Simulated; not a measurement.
# ScGa3N2: from a guess to a relaxed structure, part 3 of 4

The task: take a trial cell of ScGa3N2 to zero force and stress, then test the end with a random kick.

DFT PBE, scalar-relativistic, plane waves, PAW. Earlier steps stand in the parts before.

## (7) A run with other settings

Contents of input.yaml:

```yaml
crystal:
  lattice:
    - [3.2327418241, 0.0, 0.0]
    - [-1.616370912, 2.7996365435, 0.0]
    - [0.0, 0.0, 9.9737418211]
  atoms:
    - { symbol: Sc, position: [0.6666666667, 0.3333333333, 0.7268773229] }
    - { symbol: Ga, position: [0.6666666667, 0.3333333333, 0.2650584527] }
    - { symbol: Ga, position: [0.0, 0.0, 0.5008776324] }
    - { symbol: Ga, position: [0.0, 0.0, 0.9953670587] }
    - { symbol: "N", position: [0.6666666667, 0.3333333333, 0.9328419657] }
    - { symbol: "N", position: [0.0, 0.0, 0.1943703076] }
basis:
  ecutwfc: 420
kpoints:
  mp_grid: { grid: [12, 11, 5] }
hamiltonian:
  xc: pbe
scf:
  occupations: { method: gaussian, width: 0.1 }
  max_iter: 80
output:
  forces: true
  eigenvalues: true
  stress: true
```

Started as:

```sh
> dft run input.yaml --threads 1 --pin off --max-ram 2560MiB --backend cpu --events-out ev --progress --plain --runs-dir out
```

Log, cut to the lines that bear on the results:

```text
Warning: crystal.symmetry: narrowed to the stabiliser of the k-point mesh — unitary ops 6 → 1; excluded 5 operations that carry a point of the 12×11×5 mesh (shift [0, 0, 0]) off the mesh (the run samples exactly the mesh kpoints.mp_grid names, as under crystal.symmetry.detect: false, and [...]
Warning: RAYON_NUM_THREADS=1 ignored (pool sized by the plan → 1); use --threads N
[...]
Pseudopotentials: kind: paw
Pseudopotential: Sc, paw, valence charge 11, recommended cutoff 420 eV (normal), Sc.paw
Pseudopotential: Ga, paw, valence charge 13, recommended cutoff 420 eV (normal), Ga.paw
[...]
Fermi energy:    10.405306 eV
[...]
--- Forces (eV/Å), atoms counted from 1 ---
  atom   1  Sc    -0.00169030    -0.00065726    -0.00968418
  atom   2  Ga    -0.00124385     0.00087340     0.00074159
  atom   3  Ga     0.00381431    -0.00173722     0.00784158
  atom   4  Ga     0.00011148     0.00112260     0.00253544
  atom   5  N     -0.00074471    -0.00026502    -0.00023980
  atom   6  N     -0.00024697     0.00066368    -0.00126465
[...]
--- Stress (GPa, compression-positive) ---
        0.040573      -0.001861       0.001181
       -0.001861       0.004078      -0.007717
        0.001181      -0.007718      -0.068551
  P = ⅓ Tr σ = -0.0080 GPa (-0.080 kbar)
--- Band table (eV; the first three rows and the last of 331) ---
[...]
```

Wall time 54 s (1 thread of Intel Xeon 6975P-C (Granite Rapids), shared host); peak memory 0.99 GiB.

## (8) Can this result be trusted?

The run converged and reported no error, with warnings (symmetry narrowed by mesh). Its log warns: «crystal.symmetry: narrowed to the stabiliser of the k-point mesh — unitary ops 6 → 1; excluded 5 operations that carry a point of the 12×11×5 mesh (shift [0, 0 ...»

The suspect setting: kpoints.mp_grid.grid is [12, 11, 5]. What could go wrong: uneven k-mesh. Here it did no harm, as the sound run's energy shows (within 1 meV an atom).

The way back: set kpoints.mp_grid.grid to [12, 12, 4].

| run | ending | energy change | pressure (GPa) | gap (eV) | force (eV/Å) | cycles | time |
| --- | --- | --- | --- | --- | --- | --- | --- |
| step 6 | converged | 0 | 0.0 | 0.00 | 0.00 | - | 58 s |
| altered | converged | -0.1 meV/atom | 0.0 | 0.00 | 0.01 | 11 | 54 s |

Changing the k-point mesh leaves the energy as it was (-0.1 meV/atom).

## (9) Reference for the kick test

Contents of input.yaml:

```yaml
crystal:
  lattice:
    - [3.2327418241, 0.0, 0.0]
    - [0.0, 5.599273087, 0.0]
    - [0.0, 0.0, 9.9737418211]
  atoms:
    - { symbol: Sc, position: [0.5, 0.1666666667, 0.7268773229] }
    - { symbol: Sc, position: [1.0, 0.6666666667, 0.7268773229] }
    - { symbol: Ga, position: [0.5, 0.1666666667, 0.2650584527] }
    - { symbol: Ga, position: [1.0, 0.6666666667, 0.2650584527] }
    - { symbol: Ga, position: [1.0, 0.0, 0.5008776324] }
    - { symbol: Ga, position: [0.5, 0.5, 0.5008776324] }
    - { symbol: Ga, position: [1.0, 0.0, 0.9953670587] }
    - { symbol: Ga, position: [0.5, 0.5, 0.9953670587] }
    - { symbol: "N", position: [0.5, 0.1666666667, 0.9328419657] }
    - { symbol: "N", position: [1.0, 0.6666666667, 0.9328419657] }
    - { symbol: "N", position: [0.5, 0.5, 0.1943703076] }
    - { symbol: "N", position: [1.0, 1.0, 0.1943703076] }
basis:
  ecutwfc: 420
kpoints:
  mp_grid: { grid: [6, 4, 2] }
hamiltonian:
  xc: pbe
scf:
  occupations: { method: gaussian, width: 0.2 }
  lower_state_search: "off"
output:
  forces: true
  stress: true
  eigenvalues: true
```

Started as:

```sh
> dft run input.yaml --threads 1 --pin off --max-ram 2560MiB --backend cpu --events-out ev --progress --plain --runs-dir out
```

Log, cut to the lines that bear on the results:

```text
[...]
SCF converged after 11 iterations
Free energy (F): -28509.205051 eV
[...]
E sigma→0 (E₀):  -28509.170929 eV
Entropy (-TS):   -0.068245 eV (-5.687 meV/atom)
Fermi energy:    10.410332 eV
[...]
--- Forces (eV/Å), atoms counted from 1 ---
  atom   1  Sc     0.00000000     0.00638049     0.06709332
  atom   2  Sc     0.00000000     0.00638049     0.06709332
  atom   3  Ga     0.00000000     0.00044031    -0.00380930
[...]
  atom   5  Ga    -0.00000000    -0.00778162    -0.05040775
  atom   6  Ga    -0.00000000    -0.00778162    -0.05040775
  atom   7  Ga     0.00000000     0.00097441    -0.01074385
  atom   8  Ga     0.00000000     0.00097441    -0.01074385
[...]
--- Stress (GPa, compression-positive) ---
       -0.235812       0.000000       0.000000
        0.000000       0.059569       0.033916
        0.000000       0.033916       0.323125
  P = ⅓ Tr σ = 0.0490 GPa (0.490 kbar)
--- Band table (eV; the first three rows and the last of 24) ---
[...]
```

It took 14 s on 1 thread of Intel Xeon 6975P-C (Granite Rapids), shared host; peak memory 0.58 GiB.

The cell holds 12 atoms, 2 times the relaxed one.

## (10) Random kick, then relaxation

Atoms are moved at random (σ = 0.05 Å a coordinate) and the cell is strained at random (σ = 1.5 % a component).

Contents of input.yaml:

```yaml
crystal:
  lattice:
    - [3.208945496, -0.0502724049, 0.0163012452]
    - [-0.0870743595, 5.7982064792, 0.0033305112]
    - [0.0502930391, 0.0059324949, 10.1424556009]
  atoms:
    - { symbol: Sc, position: [0.4881111322, 0.1513068111, 0.7282995608] }
    - { symbol: Sc, position: [0.9912599272, 0.6630965677, 0.7212717488] }
    - { symbol: Ga, position: [0.4979301484, 0.1741577795, 0.2723727801] }
    - { symbol: Ga, position: [1.0050730476, 0.6733438054, 0.2601426273] }
    - { symbol: Ga, position: [1.0093741062, 0.0005838762, 0.5020604723] }
    - { symbol: Ga, position: [0.5318600729, 0.4974735867, 0.5068789764] }
    - { symbol: Ga, position: [0.9953330786, -0.0052553217, 0.9893777647] }
    - { symbol: Ga, position: [0.4933176042, 0.5013259303, 0.9894559004] }
    - { symbol: "N", position: [0.5074312431, 0.1845281507, 0.9331598804] }
    - { symbol: "N", position: [0.9680997443, 0.6684879372, 0.9374770342] }
    - { symbol: "N", position: [0.5011211545, 0.4867787816, 0.1941119388] }
    - { symbol: "N", position: [1.0110887409, 1.0041720954, 0.1961767958] }
basis:
  ecutwfc: 420
kpoints:
  mp_grid: { grid: [6, 4, 2] }
hamiltonian:
  xc: pbe
scf:
  occupations: { method: gaussian, width: 0.2 }
  lower_state_search: "off"
output:
  forces: true
  stress: true
  eigenvalues: true
relax:
  adjacent_minimum: "off"
  f_tol: 0.025
  max_steps: 60
  cell: { stress_tol: 0.25 }
```

Started as:

```sh
> dft run input.yaml --threads 1 --pin off --max-ram 2560MiB --backend cpu --events-out ev --progress --plain --runs-dir out
```

Log:

```text
Warning: RAYON_NUM_THREADS=1 ignored (pool sized by the plan → 1); use --threads N
[... 10 set-up lines as earlier in the session ...]
Crystal: 12 atoms, lattice volume = 188.663 Å³
Basis set: ecut = 420 eV, 3705 PW (Γ), exchange–correlation on 48×80×144 points (8 copies of the dense FFT grid, shifted against one another)
Bands: 72, of which v1, the nominal top of the filled ones, is band 60 counted from 1 (59 counted from 0)
Symmetry: 1 space group operations
Space group: P1 (ITA 1), of the structure as read, at distance tolerance 5.7e-5 Å
k-points: 28 of 48 (time reversal used)
[... 10 set-up lines as earlier in the session ...]
SCF iter   1: F=—  HF=-28508.622325 eV  |F-HF|=—  |Δ(HF+E_count)|=         —  Δρ=5.46e-3  dr2=4.96e-1  ethr=1.77e-3  ⟨swp⟩=5.5  Hψ=7993  notcnv=0
preconditioner: auto → Kerker (q_TF=auto, 2.530 Å⁻¹)  [metal: Δε(μ)=0.033 eV  Ē_g=14.841 eV  σ=0.200 eV  W_gap=0.09  n_scr=56 (ndim 8)  ℏωp=29.1 eV  f_vac=0.002  D(μ)=2.88/eV (n_scr^D=14)]
SCF iter   2: F=—  HF=-28508.597740 eV  |F-HF|=—  |Δ(HF+E_count)|=   2.46e-2  Δρ=3.25e-3  dr2=2.19e-1  ethr=4.13e-4  ⟨swp⟩=1.0  Hψ=2324  notcnv=0
SCF iter   3: F=—  HF=-28508.579096 eV  |F-HF|=—  |Δ(HF+E_count)|=   1.86e-2  Δρ=1.03e-3  dr2=1.27e-2  ethr=1.82e-4  ⟨swp⟩=1.6  Hψ=1983  notcnv=0
SCF iter   4: F=—  HF=-28508.578086 eV  |F-HF|=—  |Δ(HF+E_count)|=   1.01e-3  Δρ=7.56e-4  dr2=3.82e-3  ethr=1.06e-5  ⟨swp⟩=2.0  Hψ=3239  notcnv=0
SCF iter   5: F=—  HF=-28508.576989 eV  |F-HF|=—  |Δ(HF+E_count)|=   1.10e-3  Δρ=3.12e-4  dr2=1.56e-3  ethr=3.19e-6  ⟨swp⟩=2.0  Hψ=3045  notcnv=0
SCF iter   6: F=—  HF=-28508.576682 eV  |F-HF|=—  |Δ(HF+E_count)|=   3.07e-4  Δρ=1.40e-4  dr2=1.03e-4  ethr=1.30e-6  ⟨swp⟩=2.0  Hψ=2284  notcnv=0
SCF iter   7: F=—  HF=-28508.576663 eV  |F-HF|=—  |Δ(HF+E_count)|=   1.88e-5  Δρ=5.07e-5  dr2=1.20e-5  ethr=8.57e-8  ⟨swp⟩=2.0  Hψ=2398  notcnv=0
SCF iter   8: F=—  HF=-28508.576742 eV  |F-HF|=—  |Δ(HF+E_count)|=   7.94e-5  Δρ=2.43e-5  dr2=1.76e-6  ethr=9.99e-9  ⟨swp⟩=2.0  Hψ=3424  notcnv=0
SCF iter   9: F=—  HF=-28508.576742 eV  |F-HF|=—  |Δ(HF+E_count)|=   2.15e-7  Δρ=1.51e-5  dr2=4.70e-7  ethr=1.47e-9  ⟨swp⟩=2.0  Hψ=3366  notcnv=0
SCF iter  10: F=—  HF=-28508.576742 eV  |F-HF|=—  |Δ(HF+E_count)|=   2.04e-7  Δρ=4.93e-6  dr2=1.18e-7  ethr=3.91e-10  ⟨swp⟩=2.0  Hψ=3302  notcnv=0
SCF iter  11: F=-28508.576742 eV  HF=-28508.576742 eV  |F-HF|=1.23e-8  |Δ(HF+E_count)|=   1.85e-8  Δρ=1.68e-6  dr2=2.17e-8  ethr=8.33e-11  ⟨swp⟩=9.5  Hψ=6820  notcnv=0
SCF 1 converged in 11 iterations: F = -28508.576742 eV  dr2 = 2.17e-8
relax step   1: F+E_penalty+E_count = -28508.57674199 eV  Δ(F+E_penalty+E_count) = +0.000e0 eV  max|allowed force component| = 1.600e0 eV/Å  Δτ_max = 0.0000 Å  P = -4.222 GPa  Ω = 188.663 Å³  (11 SCF iters, dr2 threshold 1.00e-7 eV, accepted)
[... from here on, the SCF cycles and remarks between the steps are left out ...]
relax step   2: F+E_penalty+E_count = -28509.08164703 eV  Δ(F+E_penalty+E_count) = -5.049e-1 eV  max|allowed force component| = 9.460e-1 eV/Å  Δτ_max = 0.1325 Å  P = -1.128 GPa  Ω = 182.273 Å³  energy of the carried Pulay correction = +1.002e-2 eV  (10 SCF iters, dr2 threshold 1.20e-6 eV, accepted)
relax step   3: F+E_penalty+E_count = -28509.22695353 eV  Δ(F+E_penalty+E_count) = -1.453e-1 eV  max|allowed force component| = 1.973e-1 eV/Å  Δτ_max = 0.2000 Å  P = -0.314 GPa  Ω = 181.765 Å³  energy of the carried Pulay correction = +1.083e-2 eV  (9 SCF iters, dr2 threshold 1.20e-6 eV, accepted)
relax step   4: F+E_penalty+E_count = -28509.30254634 eV  Δ(F+E_penalty+E_count) = -7.559e-2 eV  max|allowed force component| = 2.820e-1 eV/Å  Δτ_max = 0.2000 Å  P = +0.476 GPa  Ω = 181.205 Å³  energy of the carried Pulay correction = +1.172e-2 eV  (9 SCF iters, dr2 threshold 1.20e-6 eV, accepted)
relax step   5: F+E_penalty+E_count = -28509.47546928 eV  Δ(F+E_penalty+E_count) = -1.729e-1 eV  max|allowed force component| = 2.944e-1 eV/Å  Δτ_max = 0.2000 Å  P = +0.317 GPa  Ω = 182.042 Å³  energy of the carried Pulay correction = +1.038e-2 eV  (9 SCF iters, dr2 threshold 1.20e-6 eV, accepted)
relax step   6: F+E_penalty+E_count = -28509.63745302 eV  Δ(F+E_penalty+E_count) = -1.620e-1 eV  max|allowed force component| = 1.805e-1 eV/Å  Δτ_max = 0.1958 Å  P = +0.017 GPa  Ω = 182.902 Å³  energy of the carried Pulay correction = +9.014e-3 eV  (9 SCF iters, dr2 threshold 1.20e-6 eV, accepted)
relax step   7: F+E_penalty+E_count = -28509.73788018 eV  Δ(F+E_penalty+E_count) = -1.004e-1 eV  max|allowed force component| = 1.804e-1 eV/Å  Δτ_max = 0.1909 Å  P = +0.260 GPa  Ω = 183.545 Å³  energy of the carried Pulay correction = +7.994e-3 eV  (10 SCF iters, dr2 threshold 1.20e-6 eV, accepted)
relax step   8: F+E_penalty+E_count = -28509.77515576 eV  Δ(F+E_penalty+E_count) = -3.728e-2 eV  max|allowed force component| = 6.507e-2 eV/Å  Δτ_max = 0.1066 Å  P = +0.033 GPa  Ω = 183.678 Å³  energy of the carried Pulay correction = +7.783e-3 eV  (9 SCF iters, dr2 threshold 1.20e-6 eV, accepted)
relax step   9: F+E_penalty+E_count = -28509.77743591 eV  Δ(F+E_penalty+E_count) = -2.280e-3 eV  max|allowed force component| = 4.926e-2 eV/Å  Δτ_max = 0.0421 Å  P = +0.110 GPa  Ω = 183.718 Å³  energy of the carried Pulay correction = +7.721e-3 eV  (8 SCF iters, dr2 threshold 4.08e-7 eV, accepted)
relax step  10: F+E_penalty+E_count = -28509.77808960 eV  Δ(F+E_penalty+E_count) = -6.537e-4 eV  max|allowed force component| = 1.194e-2 eV/Å  Δτ_max = 0.0112 Å  P = -0.036 GPa  Ω = 183.915 Å³  energy of the carried Pulay correction = +7.409e-3 eV  (8 SCF iters, dr2 threshold 2.12e-7 eV, accepted)
relax step  11: F+E_penalty+E_count = -28509.79712770 eV  Δ(F+E_penalty+E_count) = -1.904e-2 eV  max|allowed force component| = 1.190e-2 eV/Å  Δτ_max = 0.0000 Å  P = +0.091 GPa  Ω = 183.915 Å³  stress off target by 4.81e-1 GPa  SCF on the basis re-selected at this cell (its energy is not comparable with the rows above)  (9 SCF iters)
relax step  12: F+E_penalty+E_count = -28509.79899242 eV  Δ(F+E_penalty+E_count) = -1.865e-3 eV  max|allowed force component| = 9.344e-3 eV/Å  Δτ_max = 0.0116 Å  P = -0.000 GPa  Ω = 184.057 Å³  energy of the carried Pulay correction = -2.297e-4 eV  (7 SCF iters, dr2 threshold 5.79e-7 eV, accepted)
relax step  13: F+E_penalty+E_count = -28509.79939336 eV  Δ(F+E_penalty+E_count) = -4.009e-4 eV  max|allowed force component| = 9.359e-3 eV/Å  Δτ_max = 0.0000 Å  P = +0.002 GPa  Ω = 184.057 Å³  stress off target by 5.43e-2 GPa  SCF on the basis re-selected at this cell (its energy is not comparable with the rows above)  (7 SCF iters)
basis re-selected at this cell: Δ(F+E_penalty+E_count) = -4.009e-4 eV, ΔP = +0.002 GPa vs the last step (what re-selecting the basis moved, of the pressure what is left beyond the Pulay correction that the steps carried, after the strain that the cell walked since its last selection, with what the two solves' SCF thresholds leave and, on support functions, any second-order correction that the steps lacked; it is no measure of the basis error at this ecutwfc). This SCF's stress stands 5.43e-2 GPa from its target on what of the cell is left free (relax.cell.stress_tol is 2.50e-1 GPa) and its largest allowed force component is 9.36e-3 eV/Å (relax.f_tol is 2.50e-2 eV/Å): within both
SCF converged after 7 iterations
Free energy (F): -28509.799393 eV
Harris-Foulkes:  -28509.799393 eV  (|F-HF|=1.42e-10)
Internal energy: -28509.722952 eV  (E = F + TS)
E sigma→0 (E₀):  -28509.761173 eV
Entropy (-TS):   -0.076441 eV (-6.370 meV/atom)
Fermi energy:    9.717189 eV
--- Per-component energies (eV) ---
  E_band       = -495.431774
  E_kinetic    = 1736.620060
  E_local      = -14192.724937  (includes V_loc(G=0)·N_el)
  E_nonlocal   = 2904.499542
  E_hartree    = 6377.342845
  E_xc         = -861.442749
  E_vxc        = -909.481045  (∫ρ·V_xc dr)
  E_paw        = -14360.739111  (= ΣΔE_a)
  E_vpaw       = -2789.030710  (= ΣTr[D̂ρ^β])
  E_aug_tail   = -0.000094  (compensation charges beyond the density's cutoff)
  E_ewald      = -10113.278508
  E_smearing   = -0.076441  (= −TS)
  E_closure    = -0.000000  (closes the sum)
  Σ components = -28509.799393   (vs F -28509.799393, Δ=0.00e0)
--- Forces (eV/Å), atoms counted from 1 ---
  atom   1  Sc     0.00068066    -0.00036563     0.00182254
  atom   2  Sc     0.00008308    -0.00088052     0.00193437
  atom   3  Ga    -0.00278892    -0.00103845    -0.00017059
  atom   4  Ga    -0.00274833    -0.00103233    -0.00011971
  atom   5  Ga    -0.00035358    -0.00009803     0.00016339
  atom   6  Ga    -0.00033363    -0.00023976     0.00015757
  atom   7  Ga    -0.00017615    -0.00002937    -0.00919106
  atom   8  Ga    -0.00011011    -0.00027184    -0.00935828
  atom   9  N      0.00236273     0.00121862     0.00477248
  atom  10  N      0.00237451     0.00130599     0.00512310
  atom  11  N      0.00049049     0.00089136     0.00251094
  atom  12  N      0.00052556     0.00054357     0.00236800
  max |Σ_I F_I| component: 1.27e-5 eV/Å
--- Stress (GPa, compression-positive) ---
       -0.015792      -0.017064       0.038264
       -0.017064       0.014412       0.021000
        0.038264       0.021000       0.007187
  P = ⅓ Tr σ = 0.0019 GPa (0.019 kbar)
--- Band table (eV; the first three rows and the last of 28) ---
  k-point 0: bands = ["-39.6469", "-39.6013", "-18.5128", "-18.3043", "-18.2542", "-18.2452", "-18.1754", "-18.1732", "-6.7016", "-6.3602", "-6.2234", "-6.1802", "-5.1546", "-5.1537", "-5.0495", "-5.0251", "-4.9417", "-4.9397", "-4.9343", "-4.9342", "-4.8945", "-4.8798", "-4.8334", "-4.8325", "-4.8261", "-4.8022", "-4.7739", "-4.7737", "-4.7592", "-4.7199", "-4.7139", "-4.7121", "-4.7080", "-4.6502", "-4.6355", "-4.5693", "-4.5689", "-4.5272", "-4.4990", "-4.0912", "-3.5038", "-3.0884", "1.1332", "1.9822", "2.6943", "3.4840", "4.8554", "5.2265", "5.7348", "6.1332", "6.4587", "7.1012", "7.4245", "7.5498", "7.5586", "7.6598", "8.2222", "8.2285", "8.5306", "8.9257", "9.6420", "11.2863", "11.2976", "11.3302", "11.7694", "12.2393", "12.4058", "12.4757", "13.0216", "13.0297", "13.3866", "13.5875"]
[... 3 lines left out ...]
--- Relaxed structure (11 steps of the walk, 11 accepted, 2 SCFs on fresh bases) ---
  F+E_penalty+E_count = -28509.79939336 eV   max|allowed force component| = 9.359e-3 eV/Å   (the final SCF, on the basis selected at the relaxed cell)
  cell:  # Å, volume = 184.0570 Å³
    - [3.2245155753007766, -0.003956859170677584, 0.25098891614271496]
    - [-0.007995038801724301, 5.6001534009927445, 0.264361984350316]
    - [0.7990462629703983, 0.4741893962470353, 10.277367450968518]
  atoms:
    - { symbol: Sc, position: [0.6013637346421059, 0.20221006538876413, 0.7307992975201928] }
    - { symbol: Sc, position: [1.101410005671739, 0.702221450665358, 0.730794291863638] }
    - { symbol: Ga, position: [0.34054789624576187, 0.11180311029297577, 0.25789712949037474] }
    - { symbol: Ga, position: [0.8405497879334742, 0.6118029134648049, 0.25789687849272713] }
    - { symbol: Ga, position: [1.213130093349457, 0.07189954799141307, 0.5087485679504721] }
    - { symbol: Ga, position: [0.7131626300456987, 0.5719032655377295, 0.5087492192825486] }
    - { symbol: Ga, position: [0.9693778538831876, -0.010270992027081802, 0.9967218929665237] }
    - { symbol: Ga, position: [0.4693799142371123, 0.48973288387634695, 0.9967221596181504] }
    - { symbol: N, position: [0.5011934024428, 0.1675829308160401, 0.9316619279070262] }
    - { symbol: N, position: [1.00119811381103, 0.6675820302173454, 0.9316566413962681] }
    - { symbol: N, position: [0.37434504610723157, 0.4567653279613034, 0.18956822811735086] }
    - { symbol: N, position: [0.8743415217303988, 0.9567674659150011, 0.18956924539472747] }
```

Run time: 4.6 min. Hardware: 1 thread of Intel Xeon 6975P-C (Granite Rapids), shared host; peak memory 0.63 GiB.

Step by step:

```csv
step,E - E(step 1) (eV/cell),largest force component (eV/Å),pressure (GPa),volume (Å³)
1,0.0000,1.6004,-4.22,188.66
2,-0.5049,0.9460,-1.13,182.27
3,-0.6502,0.1973,-0.31,181.76
4,-0.7258,0.2820,0.48,181.21
5,-0.8987,0.2944,0.32,182.04
6,-1.0607,0.1805,0.02,182.90
7,-1.1611,0.1804,0.26,183.54
8,-1.1984,0.0651,0.03,183.68
9,-1.2007,0.0493,0.11,183.72
10,-1.2013,0.0119,-0.04,183.91
11,-1.2204,0.0119,0.09,183.91
12,-1.2222,0.0093,0.00,184.06
13,-1.2227,0.0094,0.00,184.06
```

Step 1 is the start. Steps 11, 13 each repeat the geometry before them on a plane-wave basis chosen anew, so the energy can jump there without any move.

|  | before | after | change |
| --- | --- | --- | --- |
| a (Å) | 3.209 | 3.234 | +0.8 % |
| b (Å) | 5.799 | 5.606 | -3.3 % |
| c (Å) | 10.143 | 10.319 | +1.7 % |
| α (°) | 89.94 | 84.68 | -5.8 % |
| β (°) | 89.43 | 81.12 | -9.3 % |
| γ (°) | 91.76 | 89.94 | -2.0 % |
| volume (Å³/atom) | 15.72 | 15.34 | -2.4 % |
| shortest distance (Å) | 1.852 | 1.958 | +5.7 % |
| space group (0.01 Å) | P1 | P1 | same |

Change from the reference: -49.2 meV/atom, +2.0 % in volume. At a tolerance of 0.1 Å, which suits this loose relaxation, its space group is R3m. The end is relaxed again on a finer mesh, to see whether the gain is real. In a metal a coarse mesh leaves noise of tens of meV/atom between unlike cells.

## (11) The kicked end on a coarse mesh

The end of the kicked run is made exact in the group found at a tolerance of 0.05 Å and reduced to its primitive cell.

Contents of input.yaml:

```yaml
crystal:
  lattice:
    - [1.6172643003, 0.9337279791, 10.1506673688]
    - [-1.6172643003, 0.9337279791, 10.1506673688]
    - [0.0, -1.8674559582, 10.1506673688]
  atoms:
    - { symbol: Sc, position: [0.5955684839, 0.5955684839, 0.5955684839] }
    - { symbol: Ga, position: [0.7712685537, 0.7712685537, 0.7712685537] }
    - { symbol: Ga, position: [0.8548858503, 0.8548858503, 0.8548858503] }
    - { symbol: Ga, position: [0.0175435611, 0.0175435611, 0.0175435611] }
    - { symbol: "N", position: [0.6625226473, 0.6625226473, 0.6625226473] }
    - { symbol: "N", position: [0.081825798, 0.081825798, 0.081825798] }
basis:
  ecutwfc: 420
kpoints:
  mp_grid: { grid: [6, 6, 6] }
hamiltonian:
  xc: pbe
scf:
  occupations: { method: gaussian, width: 0.1 }
  lower_state_search: "off"
output:
  forces: true
  stress: true
  eigenvalues: true
```

Started as:

```sh
> dft run input.yaml --threads 1 --pin off --max-ram 2560MiB --backend cpu --events-out ev --progress --plain --runs-dir out
```

Log, cut to the lines that bear on the results:

```text
[...]
SCF converged after 8 iterations
Free energy (F): -14254.898076 eV
[...]
E sigma→0 (E₀):  -14254.895751 eV
Entropy (-TS):   -0.004652 eV (-0.775 meV/atom)
Fermi energy:    9.769920 eV
[...]
--- Forces (eV/Å), atoms counted from 1 ---
  atom   1  Sc     0.00000000    -0.00000000     0.06167902
  atom   2  Ga     0.00000000    -0.00000000    -0.00020992
  atom   3  Ga     0.00000000    -0.00000000    -0.02969591
  atom   4  Ga     0.00000000     0.00000000     0.01523631
  atom   5  N      0.00000000    -0.00000000    -0.03146109
  atom   6  N      0.00000000     0.00000000    -0.01548191
[...]
--- Stress (GPa, compression-positive) ---
       -0.054040       0.000000       0.000000
        0.000000      -0.054040       0.000000
        0.000000       0.000000       0.148991
  P = ⅓ Tr σ = 0.0136 GPa (0.136 kbar)
--- Band table (eV; the first three rows and the last of 32) ---
[...]
```

Run time: 4.9 s. Hardware: 1 thread of Intel Xeon 6975P-C (Granite Rapids), shared host; peak memory 0.42 GiB.

The probe gives pressure 0.0 GPa, largest force 0.06 eV/Å, gap on this mesh none (metal). The relaxation goes to the converged mesh at once.

[end of part 3 of 4]
